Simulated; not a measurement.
# CH5FSiTe: rigid scan of one bond length in Python

How does the energy of CH5FSiTe change as one bond is stretched? The task is a rigid scan of one bond length, for CH5FSiTe. SMILES: F[SiH2]C[TeH].

All numbers are computed with the Python package of the program. Level of theory: CAM-B3LYP/def2-SVP.

## Step 1: Starting point

Bond lengths: F1–Si2 1.669 Å, Si2–C3 1.847 Å, C3–Te4 2.083 Å, Si2–H5 1.482 Å, Si2–H6 1.487 Å, C3–H7 1.149 Å, C3–H8 1.163 Å, Te4–H9 1.813 Å. Angles: F1–Si2–C3 107.4°, F1–Si2–H5 111.7°, F1–Si2–H6 109.8°, C3–Si2–H5 108.4°, C3–Si2–H6 110.3°, H5–Si2–H6 109.2°, Si2–C3–Te4 112.9°, Si2–C3–H7 110.2°, Si2–C3–H8 109.9°, Te4–C3–H7 109.8°, Te4–C3–H8 109.3°, H7–C3–H8 104.5°, C3–Te4–H9 89.5°.

ch5fsite.xyz, read by the script:

```xyz
9

F    -1.52980    0.58300    1.14570
Si   -0.36120    1.04690    0.04880
C     0.81250   -0.36650   -0.14020
Te   -0.09090   -2.06820   -0.93310
H    -0.94620    1.35060   -1.27890
H     0.35550    2.24790    0.55330
H     1.29580   -0.61780    0.87140
H     1.70330   -0.05330   -0.81890
H    -1.15070   -2.16880    0.53480
```

## Step 2: Script

scan.py reads:

```python
import logging
import sys

import dft as az
import matplotlib.pyplot as plt
import numpy as np

logging.basicConfig(stream=sys.stdout, format="[%(levelname)s] %(message)s")
logger = logging.getLogger("run")
logger.setLevel(logging.INFO)


def main() -> None:
    molecule = az.Crystal.molecule_from_extxyz("ch5fsite.xyz")

    symbols = [site.symbol for site in molecule.cartesian_sites]
    start = np.array([site.position_ang for site in molecule.cartesian_sites])
    axis = (start[7] - start[2]) / np.linalg.norm(start[7] - start[2])
    moving = [7]
    lengths, energies = [1.023, 1.07, 1.116, 1.163, 1.209, 1.256, 1.302, 1.372], []
    for length in lengths:
        xyz = start.copy()
        xyz[moving] += (length - np.linalg.norm(start[7] - start[2])) * axis
        point = az.Crystal.molecule()
        for symbol, place in zip(symbols, xyz):
            point = point.atom(symbol, place.tolist())
        job = point.calculation().basis(gaussian="def2-SVP").functional("cam_b3lyp")
        data = job.run().report
        energies.append(data["free_energy_ev"])
        logger.info(f"r = {length:6.3f} A  E = {energies[-1]:.5f} eV  <S^2> = {abs(data['mean_field']['state']['spin_squared']):.3f}")

    fit = np.polynomial.Polynomial.fit(lengths, np.array(energies) - min(energies), 4).convert()
    roots = [r.real for r in fit.deriv().roots() if abs(r.imag) < 1e-9 and fit.deriv(2)(r.real) > 0]
    r_e = min(roots, key=lambda r: abs(r - lengths[int(np.argmin(energies))]))
    logger.info(f"minimum of the fit at {r_e:.4f} A, force constant {fit.deriv(2)(r_e):.2f} eV/A^2")
    plt.figure(figsize=(4.5, 3))
    plt.plot(lengths, np.array(energies) - min(energies), "o-")
    plt.xlabel("bond length (A)")
    plt.ylabel("E - E(min) (eV)")
    plt.tight_layout()
    plt.savefig("scan.png", dpi=100)


if __name__ == "__main__":
    main()
```

## Step 3: What the engine is handed

The package turns the script's settings into the engine's input (first run):

```yaml
crystal:
  periodic: [false, false, false]
  atoms:
    - { symbol: F, position_ang: [-1.5298, 0.583, 1.1457] }
    - { symbol: Si, position_ang: [-0.3612, 1.0469, 0.0488] }
    - { symbol: C, position_ang: [0.8125, -0.3665, -0.1402] }
    - { symbol: Te, position_ang: [-0.0909, -2.0682, -0.9331] }
    - { symbol: H, position_ang: [-0.9462, 1.3506, -1.2789] }
    - { symbol: H, position_ang: [0.3555, 2.2479, 0.5533] }
    - { symbol: H, position_ang: [1.2958, -0.6178, 0.8714] }
    - { symbol: H, position_ang: [1.5961586547573496, -0.09097026193309171, -0.7372690716028437] }
    - { symbol: H, position_ang: [-1.1507, -2.1688, 0.5348] }
basis:
  gaussian:
    orbitals: def2-SVP
hamiltonian:
  xc: cam_b3lyp
```

## Step 4: Running it

The run is started by

```console
$ python scan.py
```

What it wrote:

```text
[INFO] r =  1.023 A  E = -19000.16094 eV  <S^2> = 0.000
[INFO] r =  1.070 A  E = -19000.26379 eV  <S^2> = 0.000
[INFO] r =  1.116 A  E = -19000.27858 eV  <S^2> = 0.000
[INFO] r =  1.163 A  E = -19000.22654 eV  <S^2> = 0.000
[INFO] r =  1.209 A  E = -19000.12561 eV  <S^2> = 0.000
[INFO] r =  1.256 A  E = -18999.98411 eV  <S^2> = 0.000
[INFO] r =  1.302 A  E = -18999.81778 eV  <S^2> = 0.000
[INFO] r =  1.372 A  E = -18999.52832 eV  <S^2> = 0.000
[INFO] minimum of the fit at 1.1022 A, force constant 33.35 eV/A^2
```

Run time: 58 s. Hardware: 1 thread of Intel Xeon Platinum 8259CL at 2.50GHz (Skylake/Cascade Lake), shared host; peak memory 0.35 GiB.

## Step 5: Inputs of later runs

The engine's inputs for some of the other runs:

Run 5, against run 1:

```diff
@@ -11 +11 @@
-    - { symbol: H, position_ang: [1.5961586547573496, -0.09097026193309171, -0.7372690716028437] }
+    - { symbol: H, position_ang: [1.7386420465314134, -0.04087394592092652, -0.8458270846215427] }
```

Run 6, against run 1:

```diff
@@ -11 +11 @@
-    - { symbol: H, position_ang: [1.5961586547573496, -0.09097026193309171, -0.7372690716028437] }
+    - { symbol: H, position_ang: [1.7746459143452895, -0.02821519940172352, -0.873258410491859] }
```

Run 8, against run 1:

```diff
@@ -11 +11 @@
-    - { symbol: H, position_ang: [1.5961586547573496, -0.09097026193309171, -0.7372690716028437] }
+    - { symbol: H, position_ang: [1.8635065242688993, 0.0030276643477988585, -0.940961257320725] }
```

## Step 6: The engine's runs

From the records of these 8 runs:

```tsv
run	distance (Å)	energy from run 3 (eV)	SCF cycles	CPU time (s)
1	1.02	0.1176	18	6.1
2	1.07	0.0148	18	6.3
3	1.12	0.0000	18	6
4	1.16	0.0520	18	6.4
5	1.21	0.1530	18	8.1
6	1.26	0.2945	17	7.3
7	1.30	0.4608	17	8.4
8	1.37	0.7503	17	6.5
```

## Step 7: Outcome

| quantity | value |
| --- | --- |
| bond length at the fit's minimum | 1.1022 Å |
| runs compared | 8 |
| range of energy | 0.750 eV |
| lowest point, distance (Å) | 1.12 |

What this shows: The lowest point, at 1.12, lies inside the range. The ends stand 0.118 and 0.75 eV above it. The distance scanned is the script's pair 2, 7. Caveats:
- The rest of the molecule is held rigid at a force-field or estimated start geometry, and the basis set is modest; single-reference methods fail as a bond breaks.
- def2 sets replace the cores of elements past krypton by effective core potentials.
- The orbitals are restricted, so S² is zero by construction.
